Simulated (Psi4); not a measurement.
# CH6GeSi (SMILES [CH2]1[SiH2][GeH2]1): M06-L/cc-pVDZ

Aim: the vertical singlet–triplet gap of CH6GeSi at M06-L/cc-pVDZ, from 2 runs. 

Program for the calculation: Psi4 1.11.

1 further run of the same task is left out (set aside as unsound or not needed).

## 1. The system as given

CH6GeSi has 9 atoms, charge 0, and is taken as a singlet. As SMILES, `[CH2]1[SiH2][GeH2]1`. Geometry: relaxed at PBE0-D4/def2-TZVP.

Bond lengths: C1–Si2 1.880 Å, C1–Ge3 2.007 Å, Si2–Ge3 2.297 Å, C1–H4 1.087 Å, C1–H5 1.087 Å, Si2–H6 1.482 Å, Si2–H7 1.482 Å, Ge3–H8 1.529 Å, Ge3–H9 1.529 Å. Some angles: C1–Si2–Ge3 56.4°, Si2–C1–Ge3 72.4°, C1–Ge3–Si2 51.3°, C1–Si2–H6 117.1°, C1–Si2–H7 117.1°, Ge3–Si2–H6 121.0°, Ge3–Si2–H7 120.9°, Si2–C1–H4 117.9°, Si2–C1–H5 117.9°, Ge3–C1–H4 115.8°.

## 2. Energy and gradient at M06-L/cc-pVDZ

Input file ch6gesi.xyz:

```xyz
9
CH6GeSi
C     -0.726700     0.082100    -0.693700
Si     0.887500     0.879500    -0.151400
Ge    -0.040700    -0.948100     0.885700
H     -1.647500     0.636600    -0.532900
H     -0.737600    -0.453300    -1.639500
H      0.802100     2.227300     0.458900
H      2.050400     0.731400    -1.058000
H      0.399400    -2.377500     0.568600
H     -0.898400    -0.824300     2.145300
```

Input file run.py:

```python
import psi4

psi4.set_memory(1600000000)
psi4.set_num_threads(1)
psi4.set_output_file('ch6gesi.out', False)

with open('ch6gesi.xyz') as f:
    atoms = ''.join(f.readlines()[2:])
molecule = psi4.geometry('0 1\n' + atoms + 'symmetry c1')

options = {'basis': 'cc-pVDZ', 'puream': True, 'e_convergence': 1e-09, 'd_convergence': 1e-08, 'scf_type': 'pk', 'dft_radial_points': 99, 'dft_spherical_points': 590}
psi4.set_options(options)

result, w = psi4.gradient('m06-l', molecule=molecule, return_wfn=True)
psi4.oeprop(w, 'QUADRUPOLE', 'LOWDIN_CHARGES', 'MAYER_INDICES')
print('gradient / Eh bohr^-1')
print(result.np.round(6))
print(f'energy = {w.energy():.10f} Eh')
```

Command:

```sh
$ python run.py
```

ch6gesi.out:

```text
[...]
  Running in c1 symmetry.
[...]
  Nuclear repulsion =  255.336102647760811
[...]
  Multiplicity = 1
[...]
  Nalpha       = 29
  Nbeta        = 29
[...]
    Number of basis functions: 89
[...]
   @RKS iter   1: -2407.13764566541840   -2.55228e+00   1.43885e-02 ADIIS/DIIS
[...]
   @RKS iter  12: -2408.06523723483497   -1.36424e-11   7.98451e-09 DIIS
[...]
  @RKS Final Energy: -2408.06523723483497
   => Energetics <=
    Nuclear Repulsion Energy =            255.3361026477608107
    One-Electron Energy =               -3859.3669935947209524
    Two-Electron Energy =                1303.5363998659695426
    DFT Exchange-Correlation Energy =    -107.5707461538443113
    Empirical Dispersion Energy =           0.0000000000000000
    VV10 Nonlocal Energy =                  0.0000000000000000
    Total Energy =                      -2408.0652372348349672
[...]
  -Total Gradient:
     Atom            X                  Y                   Z
    ------   -----------------  -----------------  -----------------
       1       -0.000954299520     0.002505517048    -0.003191435275
       2       -0.003579110418    -0.001232324767    -0.001750788644
       3       -0.000439448660    -0.000339206763    -0.000058233403
       4        0.005075083158    -0.003174151509    -0.000274747533
       5        0.000367637883     0.002445822598     0.005416616357
       6        0.000385168727    -0.002162012367    -0.000796622406
       7       -0.001640829496     0.000248968493     0.001668057210
       8       -0.000504708691     0.001878526915     0.000468688897
       9        0.001183905477    -0.000156049481    -0.001583912637
[...]
 Multipole Moments:
 ------------------------------------------------------------------------------------
     Multipole            Electronic (a.u.)      Nuclear  (a.u.)        Total (a.u.)
 ------------------------------------------------------------------------------------
 L = 1.  Multiply by 2.5417464519 to convert [e a0] to [Debye]
 Dipole X            :         -0.8818061            0.7773886           -0.1044176
 Dipole Y            :         -7.4649789            7.4661423            0.0011635
 Dipole Z            :          6.6304963           -6.7174474           -0.0869510
 Magnitude           :                                                    0.1358855
 L = 2.  Multiply by 1.3450342976 to convert [e a0^2] to [Debye ang]
 Quadrupole XX       :       -110.1135327           80.5026218          -29.6109109
 Quadrupole XY       :        -58.1587654           57.9835223           -0.1752431
[...]
```

On the terminal:

```text
gradient / Eh bohr^-1
[[-9.540e-04  2.506e-03 -3.191e-03]
 [-3.579e-03 -1.232e-03 -1.751e-03]
 [-4.390e-04 -3.390e-04 -5.800e-05]
 [ 5.075e-03 -3.174e-03 -2.750e-04]
 [ 3.680e-04  2.446e-03  5.417e-03]
 [ 3.850e-04 -2.162e-03 -7.970e-04]
 [-1.641e-03  2.490e-04  1.668e-03]
 [-5.050e-04  1.879e-03  4.690e-04]
 [ 1.184e-03 -1.560e-04 -1.584e-03]]
energy = -2408.0652372348 Eh
```

Run time: 80 s. Hardware: 1 thread of Intel Xeon 6975P-C (Granite Rapids), shared host; peak memory 1.2 GiB.

## 3. The triplet: the energy at UM06-L/cc-pVDZ

Input file input.json:

```json
{
 "schema_name": "qcschema_input",
 "schema_version": 1,
 "molecule": {
  "schema_name": "qcschema_molecule",
  "schema_version": 2,
  "symbols": ["C", "Si", "Ge", "H", "H", "H", "H", "H", "H"],
  "geometry": [-1.37326397, 0.15514651, -1.31090301, 1.67713194, 1.66201413, -0.28610454, -0.07691185, -1.79164934, 1.67373043, -3.11332379, 1.20299965, -1.00703505, -1.39386199, -0.85661285, -3.09820598, 1.51574932, 4.208987, 0.86719532, 3.87469445, 1.38214569, -1.99933024, 0.75475661, -4.49282386, 1.07449827, -1.69772995, -1.55770124, 4.05402946],
  "molecular_charge": 0,
  "molecular_multiplicity": 3,
  "fix_symmetry": "c1"
 },
 "driver": "energy",
 "model": {
  "method": "m06-l",
  "basis": "cc-pVDZ"
 },
 "keywords": {
  "reference": "uks",
  "puream": true,
  "e_convergence": 1e-09,
  "d_convergence": 1e-08,
  "scf_type": "pk",
  "dft_radial_points": 99,
  "dft_spherical_points": 590,
  "maxiter": 100,
  "scf_properties": ["MULLIKEN_CHARGES", "MAYER_INDICES", "WIBERG_LOWDIN_INDICES"]
 }
}
```

Command:

```sh
$ psi4 --qcschema input.json -n 1 --memory 1600MB
```

stdout, cut to the lines that bear on the results:

```text
[...]
  Running in c1 symmetry.
[...]
  Nuclear repulsion =  255.336102610541445
[...]
  Multiplicity = 3
[...]
  Nalpha       = 30
  Nbeta        = 28
[...]
    Number of basis functions: 89
[...]
   @UKS iter   1: -2406.86085968336056   -2.27550e+00   1.47563e-02 ADIIS/DIIS
[...]
   @UKS iter  16: -2407.90334580779154    4.54747e-13   2.37670e-09 DIIS
[...]
   @S^2 Observed:                2.005419095E+00
[...]
  @UKS Final Energy: -2407.90334580779154
   => Energetics <=
    Nuclear Repulsion Energy =            255.3361026105414453
    One-Electron Energy =               -3858.3161758477585863
    Two-Electron Energy =                1302.6421745109512358
    DFT Exchange-Correlation Energy =    -107.5654470815258748
    Empirical Dispersion Energy =           0.0000000000000000
    VV10 Nonlocal Energy =                  0.0000000000000000
    Total Energy =                      -2407.9033458077915384
[...]
 Multipole Moments:
 ------------------------------------------------------------------------------------
     Multipole            Electronic (a.u.)      Nuclear  (a.u.)        Total (a.u.)
 ------------------------------------------------------------------------------------
 L = 1.  Multiply by 2.5417464519 to convert [e a0] to [Debye]
 Dipole X            :         -1.1008186            0.7773885           -0.3234300
 Dipole Y            :         -7.5565589            7.4661423           -0.0904166
 Dipole Z            :          6.5404690           -6.7174474           -0.1769784
 Magnitude           :                                                    0.3796096
[...]
  Mulliken Charges: (a.u.)
   Center  Symbol    Alpha    Beta     Spin     Total
       1     C     3.23187  3.09310  0.13877 -0.32498
       2    SI     7.44347  6.53045  0.91303  0.02608
       3    GE    16.28586 15.48156  0.80430  0.23258
       4     H     0.45075  0.44034  0.01041  0.10891
       5     H     0.45076  0.44031  0.01045  0.10892
       6     H     0.50502  0.50586 -0.00084 -0.01089
       7     H     0.50497  0.50587 -0.00091 -0.01084
       8     H     0.56365  0.50125  0.06241 -0.06490
       9     H     0.56364  0.50125  0.06238 -0.06489
   Total alpha = 30.00000, Total beta = 28.00000, Total charge = -0.00000
[...]
```

The result, in JSON:

```text
{
 "driver": "energy",
 "model": {
  "method": "m06-l",
  "basis": "cc-pVDZ"
 },
 "success": true,
 "return_result": -2407.9033458077915,
 "properties": {
  "calcinfo_nbasis": 89,
  "calcinfo_nmo": 89,
  "calcinfo_nalpha": 30,
  "calcinfo_nbeta": 28,
  "calcinfo_natom": 9,
  "nuclear_repulsion_energy": 255.33610261054145,
  "return_energy": -2407.9033458077915,
  "scf_one_electron_energy": -3858.3161758477586,
  "scf_two_electron_energy": 1302.6421745109512,
  "scf_xc_energy": -107.56544708152587,
  "scf_dipole_moment": [-0.3234300240662966, -0.09041659036863425, -0.17697836185421778],
  "scf_total_energy": -2407.9033458077915,
  "scf_iterations": 16
 }
}
```

Wall time 70 s (1 thread of Intel Xeon 6975P-C (Granite Rapids), shared host); peak memory 1.2 GiB.

## 4. Summary of results

Level: M06-L/cc-pVDZ.

| quantity | value |
| --- | --- |
| singlet: total energy | -2408.06524 Eh |
| singlet: dipole moment | 0.35 D |
| singlet: HOMO energy | -5.63 eV |
| singlet: LUMO energy | -0.47 eV |
| singlet: HOMO–LUMO gap | 5.16 eV |
| singlet: largest force on an atom | 0.308 eV/Å |
| triplet: total energy | -2407.90335 Eh |
| triplet: dipole moment | 0.96 D |
| triplet: HOMO energy (highest over α and β) | -1.63 eV |
| triplet: ⟨S²⟩ | 2.005 |
| vertical energy of the triplet above the singlet | 4.405 eV |

What this shows: At this shape the triplet lies 4.41 eV (102 kcal/mol) above the singlet. The largest force (singlet) is 0.31 eV/Å: the shape isn't a stationary point for this species at this level. Mulliken charges (triplet) run from -0.32 on C1 to +0.23 on Ge3; they depend strongly on the basis.
